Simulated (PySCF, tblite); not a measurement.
# C₂H₆Se₂: changes of charge, electronic excitations

Aim: compute the changes of charge, electronic excitations of C₂H₆Se₂ (`C[Se][Se]C`).

Programs: tblite 0.8.0 and PySCF 2.14.0, with routines of our own; each step states its level. All values are computed. Atoms count from 0.

## Step 1: The starting structure

10 atoms, charge 0, multiplicity 1; geometry from: start built from the parent or by distance geometry.

## Step 2: Geometry optimisation with GFN2-xTB

The job: settings as JSON, then the geometry in Å.

```
{"job": {"kind": "relax", "xc": "GFN2-xTB", "basis": "xTB"}, "charge": 0, "multiplicity": 1}
C     -1.856000    -0.134800     0.318300
Se    -0.837800     0.966200    -0.929300
Se     0.880800    -0.725600    -1.041900
C      1.866300     0.120900     0.381300
H     -1.291800    -0.323300     1.258800
H     -2.815600     0.409900     0.577800
H     -2.132500    -1.087800    -0.169000
H      2.806100    -0.468400     0.587600
H      1.266900     0.109300     1.326500
H      2.131400     1.142900     0.129700
```

Launch:

```sh
OMP_NUM_THREADS=1 python redox_run.py task.json out
```

One launch serves the whole session: the jobs run in the order shown.

Standard output:

```text
step      E/eV     max force
  0    -372.69882    1.864
  1    -372.82601    0.898
  2    -372.87260    0.537
  3    -372.88553    0.325
  4    -372.89562    0.233
  5    -372.89891    0.239
  6    -372.90789    0.240
  7    -372.91769    0.263
  8    -372.92924    0.290
  9    -372.93659    0.216
 10    -372.94106    0.175
 11    -372.94452    0.182
 12    -372.94802    0.146
 13    -372.94998    0.102
 14    -372.95076    0.078
 15    -372.95121    0.072
 16    -372.95152    0.046
 17    -372.95170    0.039
 18    -372.95180    0.027
 19    -372.95188    0.027
 20    -372.95195    0.026
 21    -372.95203    0.029
 22    -372.95215    0.041
 23    -372.95238    0.067
 24    -372.95285    0.106
 25    -372.95362    0.132
 26    -372.95456    0.116
 27    -372.95545    0.105
 28    -372.95618    0.096
 29    -372.95683    0.085
 30    -372.95763    0.083
 31    -372.95818    0.062
 32    -372.95844    0.046
 33    -372.95863    0.048
 34    -372.95885    0.041
 35    -372.95903    0.035
 36    -372.95911    0.018
 37    -372.95914    0.014
 38    -372.95915    0.012
 39    -372.95917    0.011
 40    -372.95918    0.010
```

The steps of the relaxation: (not every step is listed)

```tsv
step	energy from step 0 (eV)	largest force (eV/Å)
0	0.0000	1.8637
1	-0.1272	0.8977
2	-0.1738	0.5366
3	-0.1867	0.3246
4	-0.1968	0.2331
5	-0.2001	0.2393
6	-0.2091	0.2397
7	-0.2189	0.2629
8	-0.2304	0.2901
10	-0.2422	0.1755
12	-0.2492	0.1456
14	-0.2519	0.0782
16	-0.2527	0.0456
18	-0.2530	0.0272
20	-0.2531	0.0264
22	-0.2533	0.0410
24	-0.2540	0.1060
26	-0.2557	0.1162
28	-0.2574	0.0962
30	-0.2588	0.0833
32	-0.2596	0.0463
34	-0.2600	0.0415
35	-0.2602	0.0352
36	-0.2603	0.0181
37	-0.2603	0.0145
38	-0.2603	0.0119
39	-0.2603	0.0107
40	-0.2604	0.0100
```

Close pairs (by a distance rule), those that changed most:

```tsv
bond	before (Å)	after (Å)	change (Å)
Se1–Se2	2.414	2.293	-0.121
C0–H5	1.134	1.085	-0.048
Se2–C3	1.927	1.972	+0.045
C3–H7	1.128	1.086	-0.043
C3–H8	1.119	1.086	-0.033
C0–H4	1.113	1.086	-0.027
C0–Se1	1.951	1.972	+0.021
C0–H6	1.105	1.086	-0.020
```

The next job starts from the end point, and lists it.

## Step 3: Infrared spectrum with GFN2-xTB

The job: settings as JSON, then the geometry in Å.

```
{"job": {"kind": "ir", "xc": "GFN2-xTB", "basis": "xTB"}, "charge": 0, "multiplicity": 1}
C     -2.046527    -0.155971     0.325451
Se    -0.872365     0.833990    -0.911472
Se     0.915022    -0.598172    -1.022100
C      2.046168     0.132930     0.418806
H     -1.556392    -0.259279     1.289216
H     -2.958352     0.423311     0.430686
H     -2.267941    -1.131482    -0.097220
H      2.957742    -0.456139     0.438590
H      1.526356     0.048342     1.368846
H      2.274053     1.171778     0.199075
```

Standard output:

```text
mode    cm-1     km/mol
  1      62.2      1.85
  2      85.5      0.05
  3      94.3      0.08
  4     152.6      0.36
  5     160.5      0.50
  6     268.2      0.52
  7     541.5     50.38
  8     542.8     21.18
  9     855.7     60.92
 10     858.6      5.70
 11     867.8      6.15
 12     873.3      7.45
 13    1276.5      7.33
 14    1277.3      7.22
 15    1428.8     11.53
 16    1430.1      0.27
 17    1431.8      8.04
 18    1433.2      8.27
 19    3016.4      3.39
 20    3017.3      3.26
 21    3028.4      8.06
 22    3029.3      8.93
 23    3040.7      7.01
 24    3042.0      8.26
ZPE 190.295  H(298)-E 212.633  G(298)-E 104.555 kJ/mol  S 362.49 J/(mol K)
```

The strongest bands and the atoms that carry them (share of the mass-weighted mode):

```tsv
cm⁻¹	km/mol	atoms
542	50.4	C3 49 %, C0 23 %, Se2 11 %
543	21.2	C0 49 %, C3 23 %, Se1 10 %
856	60.9	H5 27 %, H7 22 %, H4 12 %, H8 10 %
1429	11.5	H7 25 %, H5 23 %, H9 19 %, H6 14 %
1433	8.3	H8 29 %, H4 22 %, H9 15 %, H6 15 %
3028	8.1	H9 52 %, H8 24 %
3029	8.9	H6 49 %, H4 28 %
3042	8.3	H5 84 %
```

## Step 4: Optimising the geometry at PBE0-D3(BJ)/def2-SVP

The job, as its differences from that of step 3:

```diff
@@ -1,2 +1,2 @@
-{"job": {"kind": "ir", "xc": "GFN2-xTB", "basis": "xTB"}, "charge": 0, "multiplicity": 1}
+{"job": {"xc": "PBE0", "basis": "def2-SVP", "d3": "d3bj", "grid": 1, "kind": "geom"}, "charge": 0, "multiplicity": 1}
 C     -2.046527    -0.155971     0.325451
```

Standard output:

```text
step   0  E = -4881.63784583  max force = 0.011254
step   1  E = -4881.63888345  max force = 0.003061
step   2  E = -4881.63898717  max force = 0.000811
step   3  E = -4881.63894116  max force = 0.002770
step   4  E = -4881.63902086  max force = 0.000555
step   5  E = -4881.63902797  max force = 0.000130
optimisation converged
```

Run time: 37 s. Hardware: 1 thread of Arm Neoverse V2, shared host.

Relaxation path: (the energy doesn't fall at every step)

```tsv
step	energy from step 0 (eV)	largest force component (eV/Å)
0	0.0000	0.5787
1	-0.0282	0.1574
2	-0.0311	0.0417
3	-0.0298	0.1424
4	-0.0320	0.0285
5	-0.0322	0.0067
```

Distances of close pairs at the start and the end, largest changes first:

```tsv
bond	before (Å)	after (Å)	change (Å)
Se2–C3	1.972	1.951	-0.022
C0–Se1	1.972	1.950	-0.021
Se1–Se2	2.293	2.314	+0.021
C0–H5	1.085	1.100	+0.015
C3–H7	1.086	1.100	+0.015
C0–H4	1.086	1.097	+0.011
C3–H8	1.086	1.097	+0.011
C0–H6	1.086	1.097	+0.011
```

The final coordinates are the input of the step that follows.

```tsv
at the end point	value
point group (found at 0.08 Å tolerance)	C2
rotational constants (GHz, main isotopes)	5.206, 1.464, 1.412
dipole moment (D)	1.86
```

## Step 5: Harmonic vibrations (C2H6Se2): PBE0-D3(BJ)/def2-SVP

The job: settings as JSON, then the geometry in Å.

```
{"job": {"xc": "PBE0", "basis": "def2-SVP", "d3": "d3bj", "grid": 2, "kind": "hessian"}, "charge": 0, "multiplicity": 1}
C     -2.002515     0.105875     0.237214
Se    -0.737073     0.906649    -1.012497
Se     0.921914    -0.706202    -1.020924
C      1.987061    -0.124426     0.506032
H     -1.564811     0.036253     1.241109
H     -2.876620     0.773455     0.265670
H     -2.307695    -0.885935    -0.118620
H      2.878198    -0.769331     0.527191
H      1.426056    -0.246636     1.441318
H      2.292334     0.920948     0.374527
```

Standard output:

```text
coarse grid: 39856 points
cycle   1  E = -4881.6259019755  dE = -1.671e+00  |g| = 2.405e-01  |ddm| = 3.243e+00
cycle   2  E = -4881.6288242922  dE = -2.922e-03  |g| = 2.127e-01  |ddm| = 4.477e-01
cycle   3  E = -4881.6382905465  dE = -9.466e-03  |g| = 4.838e-02  |ddm| = 2.029e-01
cycle   4  E = -4881.6389986142  dE = -7.081e-04  |g| = 8.991e-03  |ddm| = 7.571e-02
cycle   5  E = -4881.6390264638  dE = -2.785e-05  |g| = 2.217e-03  |ddm| = 1.756e-02
cycle   6  E = -4881.6390279467  dE = -1.483e-06  |g| = 3.182e-04  |ddm| = 3.214e-03
final grid: 80800 points
cycle   7  E = -4881.6389656759  dE = -6.382e-08  |g| = 3.223e-04  |ddm| = 1.519e-03
cycle   8  E = -4881.6389656757  dE =  2.728e-10  |g| = 3.196e-04  |ddm| = 6.596e-04
cycle   9  E = -4881.6389656974  dE = -2.175e-08  |g| = 2.486e-05  |ddm| = 3.211e-04
cycle  10  E = -4881.6389656975  dE = -1.346e-10  |g| = 6.073e-06  |ddm| = 3.015e-05
cycle  11  E = -4881.6389656976  dE = -1.910e-11  |g| = 8.996e-07  |ddm| = 9.730e-06
converged SCF energy = -4881.6389656976

mode    cm-1
  1      80.0
  2     120.1
  3     130.6
  4     170.5
  5     185.8
  6     299.1
  7     601.9
  8     602.5
  9     899.3
 10     902.5
 11     903.8
 12     911.4
 13    1283.8
 14    1289.4
 15    1424.8
 16    1428.8
 17    1441.5
 18    1444.9
 19    3068.9
 20    3069.7
 21    3187.5
 22    3187.7
 23    3207.9
 24    3208.1
ZPE 197.685  H(298)-E 218.997  G(298)-E 113.129 kJ/mol  S 355.08 J/(mol K)
```

Wall time 3.4 min (1 thread of Arm Neoverse V2, shared host); peak memory 1.7 GiB.

Zero-point energy 197.69 kJ/mol (xTB gave 190.29).

## Step 6: Single point (C2H6Se2): wB97X-D3(BJ)/ma-def2-TZVP

Geometry: PBE0-D3(BJ)/def2-SVP.

The job, as its differences from that of step 5:

```diff
@@ -1,2 +1,2 @@
-{"job": {"xc": "PBE0", "basis": "def2-SVP", "d3": "d3bj", "grid": 2, "kind": "hessian"}, "charge": 0, "multiplicity": 1}
+{"job": {"kind": "sp", "xc": "wB97X", "basis": "ma-def2-TZVP", "d3": "d3bj", "grid": 2}, "charge": 0, "multiplicity": 1}
 C     -2.002515     0.105875     0.237214
```

Standard output:

```text
coarse grid: 39856 points
cycle   1  E = -4882.8629415912  dE = -1.597e+00  |g| = 4.182e-01  |ddm| = 2.385e+00
cycle   2  E = -4882.8818431560  dE = -1.890e-02  |g| = 2.711e-01  |ddm| = 3.690e-01
cycle   3  E = -4882.8879245295  dE = -6.081e-03  |g| = 2.519e-02  |ddm| = 1.461e-01
cycle   4  E = -4882.8882051799  dE = -2.807e-04  |g| = 6.585e-03  |ddm| = 4.297e-02
cycle   5  E = -4882.8882307522  dE = -2.557e-05  |g| = 1.655e-03  |ddm| = 1.544e-02
cycle   6  E = -4882.8882325978  dE = -1.846e-06  |g| = 7.659e-04  |ddm| = 4.615e-03
final grid: 80800 points
cycle   7  E = -4882.8881848873  dE = -1.581e-07  |g| = 6.344e-04  |ddm| = 1.793e-03
cycle   8  E = -4882.8881849196  dE = -3.232e-08  |g| = 5.713e-04  |ddm| = 8.037e-04
cycle   9  E = -4882.8881849872  dE = -6.756e-08  |g| = 3.758e-05  |ddm| = 3.405e-04
cycle  10  E = -4882.8881849888  dE = -1.566e-09  |g| = 1.863e-05  |ddm| = 1.293e-04
converged SCF energy = -4882.8881849888
```

Wall time 17 s (1 thread of Arm Neoverse V2, shared host); peak memory 0.79 GiB.

Orbitals, density, ELF and potential are computed afterwards from the orbital file.

Frontier orbitals at wB97X/ma-def2-TZVP, with the share of their density that lies nearest to each atom:

```tsv
orbital	energy (eV)	lies on
HOMO	-8.83	Se1, Se2 about 42 % each
LUMO	0.76	Se1, Se2 about 37 % each; H5, H7 about 10 % each
```

ELF in a plane through or near 4 of the atoms.

Values, 10 rows by 14 columns:
```
0.00 0.00 0.00 0.00 0.00 0.03 0.01 0.00 0.03 0.02 0.00 0.00 0.00 0.00
0.00 0.00 0.00 0.01 0.54 0.81 0.31 0.07 0.68 0.72 0.13 0.00 0.00 0.00
0.00 0.00 0.00 0.04 0.79 0.93 0.70 0.36 0.89 0.89 0.33 0.00 0.00 0.00
0.00 0.00 0.00 0.02 0.33 0.63 0.38 0.75 0.38 0.56 0.06 0.01 0.00 0.00
0.00 0.00 0.19 0.46 0.52 0.80 0.42 0.63 0.55 0.68 0.41 0.28 0.01 0.00
0.00 0.01 0.68 0.91 0.50 0.55 0.12 0.06 0.48 0.73 0.75 0.79 0.07 0.00
0.00 0.00 0.23 0.48 0.79 1.00 0.44 0.01 0.98 0.96 0.44 0.43 0.01 0.00
0.00 0.00 0.00 0.02 0.80 0.99 0.49 0.00 0.98 0.96 0.15 0.01 0.00 0.00
0.00 0.00 0.00 0.00 0.02 0.07 0.00 0.00 0.03 0.04 0.00 0.00 0.00 0.00
0.00 0.00 0.00 0.00 0.00 0.00 0.00 0.00 0.00 0.00 0.00 0.00 0.00 0.00
```
The map spans 11.1 Å across and 7.7 Å up, centred on the molecule. Atoms in the plane (x, y in Å): C0 (2.0, -0.1), C3 (-2.0, -0.1), H4 (1.5, -1.1), H8 (-1.5, -1.1).

log10 of the density (e/Å³) in the same plane.

Ten even steps from '0' (-4.0) to '9' (1.6):
```
0000000112222222222210000000
0000001223333333333221000000
0000012233444444443321100000
0000012344555445544432100000
0000012345566555655432100000
0000123455666666665543210000
0001223456677667766543210000
0011234566666666666654321100
0012345666666666666665432100
0012456777765555677776532100
0012456799765445679976542100
0012356677765445677765432100
0012345667764335677665432100
0001234556654334566554321000
0000123445543223455443210000
0000012233332222333322100000
0000001122221111222211000000
0000000011110000111100000000
0000000000000000000000000000
0000000000000000000000000000
```
The map spans 11.1 Å across and 7.7 Å up, centred on the molecule. Atoms in the plane (x, y in Å): C0 (2.0, -0.1), C3 (-2.0, -0.1), H4 (1.5, -1.1), H8 (-1.5, -1.1).

On the surface of density 0.002 e/bohr³ the electrostatic potential runs from -0.84 V near Se1 to 1.02 V near H7.

## Step 7: Single point (C₂H₆Se₂+ (doublet)): wB97X-D3(BJ)/ma-def2-TZVP

Geometry: PBE0-D3(BJ)/def2-SVP, that of another charge or spin state.

The job, as its differences from that of step 6:

```diff
@@ -1,2 +1,2 @@
-{"job": {"kind": "sp", "xc": "wB97X", "basis": "ma-def2-TZVP", "d3": "d3bj", "grid": 2}, "charge": 0, "multiplicity": 1}
+{"job": {"kind": "sp", "xc": "wB97X", "basis": "ma-def2-TZVP", "d3": "d3bj", "grid": 2}, "charge": 1, "multiplicity": 2}
 C     -2.002515     0.105875     0.237214
```

Standard output:

```text
final grid: 80800 points
cycle   1  E = -4882.5685483975  dE = -3.492e-10  |g| = 9.275e-06  |ddm| = 2.842e-05
converged SCF energy = -4882.5685483975
```

It took 58 s on 1 thread of Arm Neoverse V2, shared host; peak memory 0.8 GiB.

## Step 8: Relaxing the molecule with GFN2-xTB

This step treats C2H6Se2+ (doublet), labelled `C[Se][Se+]C` (the label fixes atoms and charge, not where charge and spin sit).

The job: settings as JSON, then the geometry in Å.

```
{"job": {"kind": "relax", "xc": "GFN2-xTB", "basis": "xTB"}, "charge": 1, "multiplicity": 2}
C     -1.986300     0.099800     0.231900
Se    -0.747800     0.915300    -1.035500
Se     0.939400    -0.713800    -1.017700
C      1.984600    -0.109800     0.485400
H     -1.568000     0.032400     1.252400
H     -2.887600     0.771700     0.256900
H     -2.307300    -0.880100    -0.129600
H      2.889600    -0.760300     0.532200
H      1.435100    -0.253500     1.440100
H      2.283000     0.918300     0.379800
```

Standard output:

```text
step      E/eV     max force
  0    -360.04947    1.453
  1    -360.10102    0.329
  2    -360.10896    0.261
  3    -360.11299    0.275
  4    -360.12309    0.363
  5    -360.13343    0.545
  6    -360.14581    0.457
  7    -360.16370    0.359
  8    -360.17267    0.287
  9    -360.18288    0.254
 10    -360.19228    0.277
 11    -360.20485    0.419
 12    -360.22171    0.485
 13    -360.24367    0.430
 14    -360.26299    0.293
 15    -360.27683    0.322
 16    -360.29090    0.400
 17    -360.30556    0.391
 18    -360.31410    0.218
 19    -360.31828    0.159
 20    -360.32085    0.167
 21    -360.32298    0.220
 22    -360.32607    0.265
 23    -360.33074    0.240
 24    -360.33987    0.299
 25    -360.34856    0.238
 26    -360.35497    0.233
 27    -360.36054    0.298
 28    -360.36716    0.255
 29    -360.37103    0.150
 30    -360.37607    0.135
 31    -360.37785    0.117
 32    -360.37832    0.064
 33    -360.37886    0.036
 34    -360.37911    0.041
 35    -360.37935    0.042
 36    -360.37977    0.047
 37    -360.38049    0.069
 38    -360.38149    0.084
 39    -360.38275    0.116
 40    -360.38453    0.161
 41    -360.38769    0.209
 42    -360.39273    0.260
 43    -360.40123    0.317
 44    -360.41362    0.234
 45    -360.42061    0.340
 46    -360.42932    0.240
 47    -360.43859    0.214
 48    -360.44894    0.309
 49    -360.45188    0.232
 50    -360.45605    0.108
 51    -360.45765    0.133
 52    -360.45863    0.084
 53    -360.45976    0.057
 54    -360.46047    0.061
 55    -360.46091    0.060
 56    -360.46133    0.062
 57    -360.46198    0.059
 58    -360.46256    0.051
 59    -360.46311    0.071
 60    -360.46371    0.079
 61    -360.46453    0.078
 62    -360.46525    0.053
 63    -360.46582    0.064
 64    -360.46611    0.054
 65    -360.46646    0.051
 66    -360.46666    0.050
 67    -360.46711    0.054
 68    -360.46750    0.059
 69    -360.46794    0.058
 70    -360.46831    0.047
 71    -360.46865    0.048
 72    -360.46898    0.048
 73    -360.46935    0.047
 74    -360.46971    0.043
 75    -360.46996    0.032
 76    -360.47014    0.030
 77    -360.47027    0.035
 78    -360.47039    0.024
 79    -360.47052    0.030
 80    -360.47069    0.034
 81    -360.47082    0.031
 82    -360.47094    0.022
 83    -360.47102    0.019
 84    -360.47107    0.021
 85    -360.47114    0.029
 86    -360.47121    0.024
 87    -360.47130    0.017
 88    -360.47131    0.008
```

Step by step: (not every step is listed)

```tsv
step	energy from step 0 (eV)	largest force (eV/Å)
0	0.0000	1.4534
1	-0.0516	0.3293
2	-0.0595	0.2614
3	-0.0635	0.2746
4	-0.0736	0.3630
5	-0.0840	0.5452
6	-0.0963	0.4568
7	-0.1142	0.3586
8	-0.1232	0.2871
15	-0.2274	0.3223
22	-0.2766	0.2649
29	-0.3216	0.1504
36	-0.3303	0.0467
43	-0.3518	0.3166
50	-0.4066	0.1085
57	-0.4125	0.0589
64	-0.4166	0.0539
71	-0.4192	0.0481
78	-0.4209	0.0239
83	-0.4216	0.0193
84	-0.4216	0.0208
85	-0.4217	0.0286
86	-0.4217	0.0244
87	-0.4218	0.0168
88	-0.4218	0.0075
```

Close pairs (by a distance rule), those that changed most:

```tsv
bond	before (Å)	after (Å)	change (Å)
Se1–Se2	2.345	2.293	-0.053
C0–H5	1.124	1.088	-0.037
C3–H7	1.116	1.088	-0.027
C3–H8	1.111	1.088	-0.023
Se2–C3	1.928	1.949	+0.022
C0–H4	1.105	1.087	-0.018
C3–H9	1.076	1.088	+0.012
C0–H6	1.093	1.087	-0.005
```

The end geometry stands in the next job.

## Step 9: Harmonic vibrations with GFN2-xTB

The job: settings as JSON, then the geometry in Å.

```
{"job": {"kind": "ir", "xc": "GFN2-xTB", "basis": "xTB"}, "charge": 1, "multiplicity": 2}
C     -1.601432     0.309840     0.322751
Se    -0.999505     0.344295    -1.530789
Se     1.246740    -0.096809    -1.402391
C      1.583554    -0.330609     0.503471
H     -1.104413     1.083919     0.902595
H     -2.669506     0.515117     0.296004
H     -1.437459    -0.670828     0.763018
H      2.648662    -0.532536     0.597339
H      1.024559    -1.179171     0.891171
H      1.343415     0.576740     1.052794
```

Standard output:

```text
mode    cm-1     km/mol
  1      40.9      0.00
  2     101.2      0.00
  3     174.0      0.15
  4     176.3      0.14
  5     178.1      0.38
  6     271.0      0.09
  7     557.8     27.80
  8     560.1     19.57
  9     851.0      0.67
 10     851.6      7.85
 11     867.8     33.28
 12     872.2      8.96
 13    1280.5      0.15
 14    1293.3      3.13
 15    1371.2     14.62
 16    1391.5      0.31
 17    1392.1      0.07
 18    1406.8     56.01
 19    3006.2      8.86
 20    3010.8     11.95
 21    3021.6      0.60
 22    3023.1      0.65
 23    3025.2     11.10
 24    3027.2      4.80
ZPE 189.916  H(298)-E 211.684  G(298)-E 103.306 kJ/mol  S 363.50 J/(mol K)
```

Which atoms move in the most intense modes:

```tsv
cm⁻¹	km/mol	atoms
558	27.8	C3 45 %, C0 28 %
560	19.6	C0 45 %, C3 28 %
868	33.3	H5 25 %, H7 21 %, H6 10 %
872	9.0	H7 27 %, H5 23 %
1371	14.6	H6 21 %, H9 21 %, H4 21 %, H8 20 %
1407	56.0	H7 27 %, H5 26 %, H8 11 %, H9 11 %
3011	11.9	H4 31 %, H6 30 %, H8 16 %, H9 14 %
3025	11.1	H7 86 %
```

## Step 10: Relaxing the molecule at PBE0-D3(BJ)/def2-SVP

This step treats C₂H₆Se₂+ (doublet), labelled `C[Se][Se+]C` (the label fixes atoms and charge, not where charge and spin sit).

The job, as its differences from that of step 9:

```diff
@@ -1,2 +1,2 @@
-{"job": {"kind": "ir", "xc": "GFN2-xTB", "basis": "xTB"}, "charge": 1, "multiplicity": 2}
+{"job": {"xc": "PBE0", "basis": "def2-SVP", "d3": "d3bj", "grid": 1, "kind": "geom"}, "charge": 1, "multiplicity": 2}
 C     -1.601432     0.309840     0.322751
```

Standard output:

```text
step   0  E = -4881.35158644  max force = 0.008544
step   1  E = -4881.35236197  max force = 0.001853
step   2  E = -4881.35205093  max force = 0.002599
step   3  E = -4881.35249175  max force = 0.001141
step   4  E = -4881.35214240  max force = 0.003455
step   5  E = -4881.35251890  max force = 0.001288
step   6  E = -4881.35253900  max force = 0.000537
step   7  E = -4881.35247994  max force = 0.001104
step   8  E = -4881.35251905  max force = 0.000815
step   9  E = -4881.35251164  max force = 0.000427
step  10  E = -4881.35251440  max force = 0.000207
optimisation converged
```

Run time: 2.1 min. Hardware: 1 thread of Arm Neoverse V2, shared host.

Along the way: (the energy doesn't fall at every step)

```tsv
step	energy from step 0 (eV)	largest force component (eV/Å)
0	0.0000	0.4394
1	-0.0211	0.0953
2	-0.0126	0.1336
3	-0.0246	0.0587
4	-0.0151	0.1777
5	-0.0254	0.0662
6	-0.0259	0.0276
7	-0.0243	0.0568
8	-0.0254	0.0419
9	-0.0252	0.0220
10	-0.0253	0.0106
```

Distances of close pairs at the start and the end, largest changes first:

```tsv
bond	before (Å)	after (Å)	change (Å)
Se2–C3	1.949	1.933	-0.016
C0–Se1	1.949	1.933	-0.016
C0–H5	1.088	1.101	+0.013
C3–H7	1.088	1.101	+0.012
C0–H4	1.087	1.098	+0.011
C3–H8	1.088	1.098	+0.011
C0–H6	1.087	1.098	+0.010
C3–H9	1.088	1.098	+0.010
```

The next job starts from the end point, and lists it.

```tsv
at the end point	value
point group (found at 0.08 Å tolerance)	C2
rotational constants (GHz, main isotopes)	5.097, 1.707, 1.301
⟨S²⟩	0.753
```

[end of part 1 of 2]
